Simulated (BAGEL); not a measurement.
# CHAlClNO (SMILES O=C=[N][AlH][Cl]): HF/3-21G (density fitting with qzvpp-jkfit)

Aim: the vertical ionisation energy of CHAlClNO at HF/3-21G (density fitting with qzvpp-jkfit), from 2 runs. 

The calculation is run with BAGEL 1.2.2.

3 further runs of the same task are left out: 2 that didn't finish, 1 set aside as unsound or not needed.

### 1 The molecule

CHAlClNO: 6 atoms, total charge 0, spin state singlet. SMILES: `O=C=[N][AlH][Cl]`. Geometry: relaxed at PBE0-D4/def2-TZVP. This is one conformer, not always the lowest.

Bond lengths: O1–C2 1.164 Å, C2–N3 1.197 Å, N3–Al4 1.756 Å, Al4–Cl5 2.083 Å, Al4–H6 1.562 Å. Angles: O1–C2–N3 179.3°, C2–N3–Al4 173.9°, N3–Al4–Cl5 117.9°, N3–Al4–H6 120.9°, Cl5–Al4–H6 121.2°.

### 2 The energy at HF/3-21G (density fitting with qzvpp-jkfit)

Input file input.json:

```json
{ "bagel": [

{
  "title": "molecule",
  "basis": "3-21g",
  "df_basis": "qzvpp-jkfit",
  "angstrom": true,
  "geometry": [
    { "atom": "O", "xyz": [   -0.593600,   -1.778800,   -2.271400 ] },
    { "atom": "C", "xyz": [   -0.424200,   -1.086600,   -1.351600 ] },
    { "atom": "N", "xyz": [   -0.264000,   -0.376900,   -0.401600 ] },
    { "atom": "Al", "xyz": [    0.146900,    0.686500,    0.934400 ] },
    { "atom": "Cl", "xyz": [    2.090200,    1.431800,    1.025300 ] },
    { "atom": "H", "xyz": [   -0.913300,    1.060100,    2.018700 ] }
  ]
},
{ "title": "hf" },
{ "title": "print", "file": "orbitals.molden", "orbitals": true }

]}
```

Command:

```
$ BAGEL_NUM_THREADS=1 BAGEL input.json > input.out
```

Output:

```text
* using 1 threads per process

  ===============================================================
  ===============================================================

  *** Geometry ***

  { "atom" : "O", "xyz" : [     -1.121741,     -3.361445,     -4.292324 ] },
  { "atom" : "C", "xyz" : [     -0.801622,     -2.053376,     -2.554154 ] },
  { "atom" : "N", "xyz" : [     -0.498888,     -0.712238,     -0.758914 ] },
  { "atom" : "Al", "xyz" : [      0.277601,      1.297297,      1.765760 ] },
  { "atom" : "Cl", "xyz" : [      3.949906,      2.705710,      1.937536 ] },
  { "atom" : "H", "xyz" : [     -1.725887,      2.003299,      3.814790 ] },

  Number of auxiliary basis functions:      503

  Since a DF basis is specified, we compute 2- and 3-index integrals:
    o Being stored without compression. Storage requirement is 0.012 GB

  Number of basis functions:       55
  Number of electrons      :       52

    * METHOD: MOLECULE                             0.17

  *** RHF ***

  === Nuclear Repulsion ===
   219.2592307024

      * DIIS with orbital gradients will be used.

  === RHF iteration (3-21g) ===
      0       -864.69126439          0.02530067           0.04
      1       -864.80022325          0.01583474           0.04
      2       -864.84660103          0.00142199           0.04
      3       -864.84732152          0.00082345           0.04
      4       -864.84748480          0.00018415           0.04
      5       -864.84749530          0.00004318           0.04
      6       -864.84749645          0.00001716           0.04
      7       -864.84749674          0.00000610           0.04
      8       -864.84749678          0.00000313           0.04
      9       -864.84749679          0.00000177           0.04
     10       -864.84749679          0.00000067           0.04
     11       -864.84749679          0.00000027           0.04
     12       -864.84749679          0.00000010           0.04
     13       -864.84749679          0.00000003           0.13
     14       -864.84749679          0.00000001           0.07
     15       -864.84749679          0.00000001           0.06
    * SCF iteration converged.

    * Permanent dipole moment:
           (    0.701250,    -0.127890,    -0.544278) a.u.

    * METHOD: HF                                   0.91

    * METHOD: PRINT                                0.01

  ===============================================================
```

Wall time 1.4 s (1 thread of Arm Neoverse V2, shared host); peak memory 0.089 GiB.

### 3 The doublet cation, same level

Input file hf.json:

```json
{ "bagel": [

{
  "title": "molecule",
  "basis": "3-21g",
  "df_basis": "qzvpp-jkfit",
  "angstrom": true,
  "geometry": [
    { "atom": "O", "xyz": [   -0.593600,   -1.778800,   -2.271400 ] },
    { "atom": "C", "xyz": [   -0.424200,   -1.086600,   -1.351600 ] },
    { "atom": "N", "xyz": [   -0.264000,   -0.376900,   -0.401600 ] },
    { "atom": "Al", "xyz": [    0.146900,    0.686500,    0.934400 ] },
    { "atom": "Cl", "xyz": [    2.090200,    1.431800,    1.025300 ] },
    { "atom": "H", "xyz": [   -0.913300,    1.060100,    2.018700 ] }
  ]
},
{
  "title": "uhf",
  "charge": 1,
  "nopen": 1
},
{
  "title": "print",
  "file": "orbitals.molden",
  "orbitals": true
}

]}
```

Command:

```
$ BAGEL_NUM_THREADS=1 BAGEL hf.json > hf.out
```

Output:

```text
* using 1 threads per process

  ===============================================================
  ===============================================================

  *** Geometry ***

  { "atom" : "O", "xyz" : [     -1.121741,     -3.361445,     -4.292324 ] },
  { "atom" : "C", "xyz" : [     -0.801622,     -2.053376,     -2.554154 ] },
  { "atom" : "N", "xyz" : [     -0.498888,     -0.712238,     -0.758914 ] },
  { "atom" : "Al", "xyz" : [      0.277601,      1.297297,      1.765760 ] },
  { "atom" : "Cl", "xyz" : [      3.949906,      2.705710,      1.937536 ] },
  { "atom" : "H", "xyz" : [     -1.725887,      2.003299,      3.814790 ] },

  Number of auxiliary basis functions:      503

  Since a DF basis is specified, we compute 2- and 3-index integrals:
    o Being stored without compression. Storage requirement is 0.012 GB

  Number of basis functions:       55
  Number of electrons      :       52

    * METHOD: MOLECULE                             0.17

  *** Open-shell HF ***

  === Nuclear Repulsion ===
   219.2592307024

      * DIIS with orbital gradients will be used.

  === UHF iteration (3-21g) ===
      0       -864.24137944          0.04756382           0.09
      1       -864.35910967          0.03714919           0.09
      2       -864.39330702          0.02886831           0.09
      3       -864.43774639          0.00438377           0.09
      4       -864.44516456          0.00382756           0.09
      5       -864.45069998          0.00365572           0.09
      6       -864.46866107          0.00228926           0.11
      7       -864.47543116          0.00156178           0.09
      8       -864.47796995          0.00072788           0.09
      9       -864.47734076          0.00202938           0.09
[... 22 lines of this table left out ...]
     32       -864.47898407          0.00000002           0.09
     33       -864.47898407          0.00000002           0.09
     34       -864.47898407          0.00000001           0.09
     35       -864.47898407          0.00000001           0.09
    * SCF iteration converged.

    * S^2 (UHF) is 0.9190

    * Permanent dipole moment:
           (    2.072603,     1.468337,     1.075837) a.u.

    * METHOD: UHF                                  3.43

    * METHOD: PRINT                                0.01

  ===============================================================
```

It took 3.9 s on 1 thread of Arm Neoverse V2, shared host; peak memory 0.089 GiB.

### 4 What came out

At HF/3-21G (density fitting with qzvpp-jkfit):

```
                                          quantity          value
                    singlet CHAlClNO: total energy  -864.84750 Eh
                   singlet CHAlClNO: dipole moment         2.28 D
                     singlet CHAlClNO: HOMO energy      -11.97 eV
                     singlet CHAlClNO: LUMO energy        1.10 eV
                   singlet CHAlClNO: HOMO–LUMO gap       13.07 eV
                      doublet cation: total energy  -864.47898 Eh
                              doublet cation: ⟨S²⟩          0.919
vertical ionisation energy (to the doublet cation)      10.028 eV
```

What this shows: The vertical ionisation energy comes to 10.03 eV (231 kcal/mol). The negative HOMO energy of the first species, 11.97 eV, lies 1.94 eV above that difference. ⟨S²⟩ (doublet cation) is 0.92 where a pure doublet has 0.75: the reference is spin-contaminated.
